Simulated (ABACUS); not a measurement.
# Ba2Tl5V3O12 (P-3m1) in ABACUS: notebook, part 2 of 2

ABACUS 3.10.1. Earlier steps stand in the parts before.

### Step 4. Single point, PBE, collinear spin, ferromagnetic start

File run_abacus.py:

```python
"""ABACUS run from a structure file: ASE reads it, the script writes STRU, KPT and INPUT."""
import re
import subprocess
from ase.io import read
from ase.units import Bohr

atoms = read("POSCAR")
atoms = atoms[(-atoms.numbers).argsort(kind="stable")]  # ABACUS lists atoms element by element
pseudo = {'Tl': 'Tl.upf', 'Ba': 'Ba.upf', 'V': 'V.upf', 'O': 'O.upf'}
orbital = {'Tl': 'Tl_confined-atom_8au_2s2p2d.orb', 'Ba': 'Ba_confined-atom_9au_3s2p2d.orb', 'V': 'V_confined-atom_7au_3s2p2d1f.orb', 'O': 'O_confined-atom_6au_2s2p1d.orb'}
magmoms = [0.0, 0.0, 0.0, 0.0, 0.0, 0.0, 0.0, 2.0, 2.0, 2.0, 0.0, 0.0, 0.0, 0.0, 0.0, 0.0, 0.0, 0.0, 0.0, 0.0, 0.0, 0.0]
kmesh = [3, 3, 3]
params = {
    'suffix': 'Ba2Tl5V3O12',
    'calculation': 'scf',
    'basis_type': 'lcao',
    'pseudo_dir': './',
    'orbital_dir': './',
    'symmetry': 1,
    'dft_functional': 'pbe',
    'ecutwfc': 100,
    'pseudo_rcut': 7,
    'nspin': 2,
    'nbands': 121,
    'ks_solver': 'genelpa',
    'smearing_method': 'fd',
    'smearing_sigma': 0.00367493,
    'scf_thr': 1e-07,
    'scf_nmax': 100,
    'mixing_type': 'broyden',
    'mixing_beta': 0.4,
    'cal_force': 1,
    'cal_stress': 1,
    'nupdown': 7.0,
    'out_mul': 1,
}

symbols = atoms.get_chemical_symbols()
elements = list(dict.fromkeys(symbols))
lines = ["ATOMIC_SPECIES"] + [f"{e} {atoms.get_masses()[symbols.index(e)]:.4f} {pseudo[e]}" for e in elements]
if orbital:
    lines += ["", "NUMERICAL_ORBITAL"] + [orbital[e] for e in elements]
lines += ["", "LATTICE_CONSTANT", f"{1 / Bohr:.10f}", "", "LATTICE_VECTORS"]
lines += [" ".join(f"{x:.10f}" for x in v) for v in atoms.cell]
lines += ["", "ATOMIC_POSITIONS", "Direct"]
for e in elements:
    lines += ["", e, "0.0", str(symbols.count(e))]
    for i, p in enumerate(atoms.get_scaled_positions(wrap=False)):
        if symbols[i] == e:
            mag = "" if magmoms is None else " mag " + " ".join(str(x) for x in (magmoms[i] if isinstance(magmoms[i], list) else [magmoms[i]]))
            lines.append(" ".join(f"{x:.10f}" for x in p) + " 1 1 1" + mag)
open("STRU", "w").write("\n".join(lines) + "\n")
open("KPT", "w").write("K_POINTS\n0\nGamma\n%d %d %d 0 0 0\n" % tuple(kmesh))
open("INPUT", "w").write("INPUT_PARAMETERS\n" + "".join(f"{k:<20s}{v}\n" for k, v in params.items()))

done = subprocess.run(['mpirun', '-np', '4', 'abacus'])
if done.returncode:
    raise SystemExit(done.returncode)
log = open("OUT.Ba2Tl5V3O12/running_scf.log").read()
print("final energy (eV):", re.findall(r"FINAL_ETOT_IS (\S+)", log))
```

File POSCAR:

```
Ba2Tl5V3O12
1.0
    8.1542100000      0.0000000000      0.0000000000
   -4.0771100000      7.0617600000      0.0000000000
    0.0000000000      0.0000000000      6.9212800000
Ba V Tl O
2 3 5 12
Direct
    0.0000000000      0.0000000000      0.2355200000
    0.0000000000      0.0000000000      0.7644800000
    0.5000000000      0.0000000000      0.0000000000
    0.0000000000      0.5000000000      0.0000000000
    0.5000000000      0.5000000000      0.0000000000
    0.5000000000      0.0000000000      0.5000000000
    0.0000000000      0.5000000000      0.5000000000
    0.5000000000      0.5000000000      0.5000000000
    0.3333300000      0.6666700000      0.2248900000
    0.6666700000      0.3333300000      0.7751100000
    0.3389000000      0.3433400000      0.8144400000
    0.6566600000      0.9955600000      0.8144400000
    0.0044400000      0.6611000000      0.8144400000
    0.3433400000      0.3389000000      0.1855600000
    0.9955600000      0.6566600000      0.1855600000
    0.6611000000      0.0044400000      0.1855600000
    0.6611000000      0.6566600000      0.1855600000
    0.3433400000      0.0044400000      0.1855600000
    0.9955600000      0.3389000000      0.1855600000
    0.6566600000      0.6611000000      0.8144400000
    0.0044400000      0.3433400000      0.8144400000
    0.3389000000      0.9955600000      0.8144400000
```

Started as:

```
OMP_NUM_THREADS=1 python run_abacus.py > log
```

It took 1.9 min on 4 MPI ranks of Intel Xeon 6975P-C (Granite Rapids), shared host; peak memory 1.8 GiB.

It converged, with:

- Free energy: -21222.4222 eV
- Pressure: 5.0 GPa
- Largest force: 0.323 eV/Å
- Net moment: 7.00 μB per cell
- Absolute moment: 7.03 μB per cell
- Site moments: Tl +0.25, +0.31; Ba +0.14; V +0.73; O +0.27 μB
- Mulliken charges: Tl +0.51, +0.40; Ba +1.11; V +0.69; O -0.55 e

Forces in eV/Å, atoms in the order of the input:
```
Tl   0.000  0.000  0.000
Tl   0.000  0.000  0.000
Tl   0.000  0.000  0.000
Tl   0.000  0.000 -0.038
Tl   0.000  0.000  0.038
Ba   0.000  0.000  0.323
Ba   0.000  0.000 -0.323
V    0.000  0.000  0.000
V    0.000  0.000  0.000
V    0.000  0.000  0.000
O   -0.191 -0.107  0.141
O    0.188 -0.112  0.141
O    0.002  0.219  0.141
O    0.002 -0.219 -0.141
O   -0.191  0.107 -0.141
O    0.188  0.112 -0.141
O    0.191  0.107 -0.141
O   -0.188  0.112 -0.141
O   -0.002 -0.219 -0.141
O   -0.002  0.219  0.141
O    0.191 -0.107  0.141
O   -0.188 -0.112  0.141
```

Stress tensor (GPa, compression positive):
```
4.86 0.00 0.00
0.00 4.86 0.00
0.00 0.00 5.19
```

Caveat: the atomic orbitals were generated for these runs and aren't a published set; Mulliken charges move with the basis; this release of the barium file is off; the basis of atomic orbitals isn't converged, which shifts pressures, moduli and gaps; the total moment is fixed, so each spin has its own Fermi level. Spin-orbit coupling is left out, which matters for the levels of Ba, Tl.

### Step 5. Single point, PBE

run_abacus.py: that of step 4 with these lines changed.

```diff
@@ -10,4 +10,4 @@
 orbital = {'Tl': 'Tl_confined-atom_8au_2s2p2d.orb', 'Ba': 'Ba_confined-atom_9au_3s2p2d.orb', 'V': 'V_confined-atom_7au_3s2p2d1f.orb', 'O': 'O_confined-atom_6au_2s2p1d.orb'}
-magmoms = [0.0, 0.0, 0.0, 0.0, 0.0, 0.0, 0.0, 2.0, 2.0, 2.0, 0.0, 0.0, 0.0, 0.0, 0.0, 0.0, 0.0, 0.0, 0.0, 0.0, 0.0, 0.0]
-kmesh = [3, 3, 3]
+magmoms = None
+kmesh = [2, 2, 2]
 params = {
@@ -22,4 +22,4 @@
     'pseudo_rcut': 7,
-    'nspin': 2,
-    'nbands': 121,
+    'nspin': 1,
+    'nbands': 118,
     'ks_solver': 'genelpa',
@@ -30,7 +30,9 @@
     'mixing_type': 'broyden',
-    'mixing_beta': 0.4,
+    'mixing_beta': 0.7,
     'cal_force': 1,
     'cal_stress': 1,
-    'nupdown': 7.0,
     'out_mul': 1,
+    'out_chg': 1,
+    'out_pot': 2,
+    'out_elf': 1,
 }
@@ -55,3 +57,3 @@
 
-done = subprocess.run(['mpirun', '-np', '4', 'abacus'])
+done = subprocess.run(['mpirun', '-np', '8', 'abacus'])
 if done.returncode:
```

POSCAR is that of step 4.

Started as:

```
OMP_NUM_THREADS=1 python run_abacus.py > log
```

Wall time 44 s (8 MPI ranks of Intel Xeon Platinum 8375C at 2.90GHz (Ice Lake), shared host); peak memory 2 GiB.

Results (log left out):

* Free energy: -21225.5534 eV
* Pressure: 1.2 GPa
* Largest force: 0.255 eV/Å
* Band gap on the k mesh: none (metal or under the smearing width)
* Mulliken charges: Tl +0.52, +0.35; Ba +1.17; V +0.72; O -0.57 e

Forces in eV/Å, atoms in the order of the input:
```
Tl   0.000  0.000  0.000
Tl   0.000  0.000  0.000
Tl   0.000  0.000  0.000
Tl   0.000  0.000 -0.085
Tl   0.000  0.000  0.085
Ba   0.000  0.000  0.255
Ba   0.000  0.000 -0.255
V    0.000  0.000  0.000
V    0.000  0.000  0.000
V    0.000  0.000  0.000
O   -0.062 -0.016 -0.006
O    0.045 -0.046 -0.006
O    0.018  0.062 -0.006
O    0.018 -0.062  0.006
O   -0.062  0.016  0.006
O    0.045  0.046  0.006
O    0.062  0.016  0.006
O   -0.045  0.046  0.006
O   -0.018 -0.062  0.006
O   -0.018  0.062 -0.006
O    0.062 -0.016 -0.006
O   -0.045 -0.046 -0.006
```

Stress tensor (GPa, compression positive):
```
1.27 0.00 0.00
0.00 1.27 0.00
0.00 0.00 1.07
```

Levels at points of the mesh, in eV from the Fermi level:
```
           k point  band 94  band 95  band 96  band 97  band 98  band 99  band 100  band 101  band 102  band 103
(0.00, 0.00, 0.00)    -1.12    -0.93    -0.93    -0.75    -0.56    -0.16      0.36      0.41      0.41      1.04
(0.50, 0.00, 0.00)    -1.22    -1.15    -0.99    -0.75    -0.74    -0.58      0.18      0.33      0.38      1.38
(0.00, 0.50, 0.00)    -1.22    -1.15    -0.99    -0.75    -0.74    -0.58      0.18      0.33      0.38      1.38
(0.50, 0.50, 0.00)    -1.22    -1.15    -0.99    -0.75    -0.74    -0.58      0.18      0.33      0.38      1.38
(0.00, 0.00, 0.50)    -1.07    -0.98    -0.74    -0.13     0.31     0.31      0.39      0.39      1.21      1.41
(0.50, 0.00, 0.50)    -1.17    -1.11    -0.89    -0.53     0.29     0.35      0.36      0.65      1.33      1.48
(0.00, 0.50, 0.50)    -1.17    -1.11    -0.89    -0.53     0.29     0.35      0.36      0.65      1.33      1.48
(0.50, 0.50, 0.50)    -1.17    -1.11    -0.89    -0.53     0.29     0.35      0.36      0.65      1.33      1.48
```

Caveat: the k mesh is coarse (spacing up to 0.45 Å⁻¹), so the values aren't converged; the atomic orbitals were generated for these runs and aren't a published set; Mulliken charges move with the basis; this release of the barium file is off; the basis of atomic orbitals isn't converged, which shifts pressures, moduli and gaps; the run has no spin polarisation; semilocal functionals often make such compounds metallic where correlation or magnetic order opens a gap, which also shifts bond lengths. With open d or f shells a metallic result of PBE can be an artefact of self-interaction; +U or a hybrid may open a gap.

### Step 6. The reference run

An earlier run on the cell as given: functional PBE; potentials or basis PseudoDojo NC SR 0.4.1 PBE standard; cutoff 1143 eV; density cutoff 4572 eV; basis plane waves; k mesh 4 × 4 × 4; occupations fermi-dirac, width 0.05 eV; collinear spin, ferromagnetic start; starting moments [0.0, 0.0, 2.0, 2.0, 2.0, 0.0, 0.0, 0.0, 0.0, 0.0, 0.0, 0.0, 0.0, 0.0, 0.0, 0.0, 0.0, 0.0, 0.0, 0.0, 0.0, 0.0] μB.

- Pressure: 0.2 GPa
- Largest force: 0.111 eV/Å
- Band gap on the k mesh: none (metal or under the smearing width)
- Net moment: 0.00 μB per cell
- Absolute moment: 0.00 μB per cell

### Step 7. Overview

| potentials or basis | spin | fixed moment (μB) | k mesh | cutoff (eV) | SCF threshold on the density | eigensolver | mixing share | mesh quality | gap on the mesh (eV) | pressure (GPa) | moment (μB) | largest force (eV/Å) |
| --- | --- | --- | --- | --- | --- | --- | --- | --- | --- | --- | --- | --- |
| PseudoDojo NC SR 0.4.1 PBE standard, DZP LCAO (the cutoffs set its grid) | collinear, ferromagnetic start | 4.5 | 3 × 3 × 3 | 1361 | 1e-07 | genelpa | 0.4 | not flagged | - | 3.2 | 4.50 | 0.27 |
| PseudoDojo NC SR 0.4.1 PBE standard, DZP LCAO (the cutoffs set its grid) | collinear, ferromagnetic start | 6.0 | 3 × 3 × 3 | 1361 | 1e-07 | genelpa | 0.4 | not flagged | - | 4.2 | 6.00 | 0.29 |
| PseudoDojo NC SR 0.4.1 PBE standard, DZP LCAO (the cutoffs set its grid) | collinear, ferromagnetic start | 7.0 | 3 × 3 × 3 | 1361 | 1e-07 | genelpa | 0.4 | not flagged | - | 5.0 | 7.00 | 0.32 |
| PseudoDojo NC SR 0.4.1 PBE standard, DZP LCAO (the cutoffs set its grid) | off | - | 2 × 2 × 2 | 1361 | 1e-07 | genelpa | 0.7 | coarse | none | 1.2 | - | 0.26 |
| PseudoDojo NC SR 0.4.1 PBE standard, plane waves | collinear, ferromagnetic start | - | 4 × 4 × 4 | 1143 | 1e-08 | dav | 0.4 | not flagged | none | 0.2 | 0.00 | 0.11 |

Alike in all rows: task single point; level PBE; cell as given; smearing fermi-dirac 0.05 eV.

Caveats: some runs use coarse meshes; this release of the barium file is off; the atomic orbitals were generated for these runs and aren't a published set (some runs); the basis of atomic orbitals isn't converged, which shifts pressures, moduli and gaps (some runs); the total moment is fixed, so each spin has its own Fermi level (some runs); semilocal functionals often make such compounds metallic where correlation or magnetic order opens a gap, which also shifts bond lengths (some runs); the moment is held away from its start (some runs); there are fewer bands than atomic start orbitals, so a level may be missed at k points of high symmetry (some runs).

Total energies depend on the potentials used, so only differences within one code and one set of settings carry meaning.
